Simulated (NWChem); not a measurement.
```json
[
 {"": "A", "SMILES": "C[O][PbH]", "formula": "CH4OPb, singlet", "geometry optimised at": "PBE0/def2-SVP"},
 {"": "B", "SMILES": "C#CC(=C)[SiH3]", "formula": "C4H6Si", "geometry optimised at": "B3LYP/6-31G* (spherical d)"},
 {"": "C", "SMILES": "CCOCC", "formula": "C4H10O", "geometry optimised at": "PBE0/def2-SVP"},
 {"": "D", "SMILES": "[NH2][Pb][SH]", "formula": "PbNH3S, singlet", "geometry optimised at": "PBE-D3(BJ)/def2-SVP"}
]
```

Problem. Rank by dipole moment, lowest first, as NWChem gives it at B3LYP/def2-SVP; def2 core potentials past Kr. Flexible species stand in one conformer each, which need not be the lowest.

Solution. B (0.49 D), C (1.12 D), A (1.68 D), D (2.78 D)
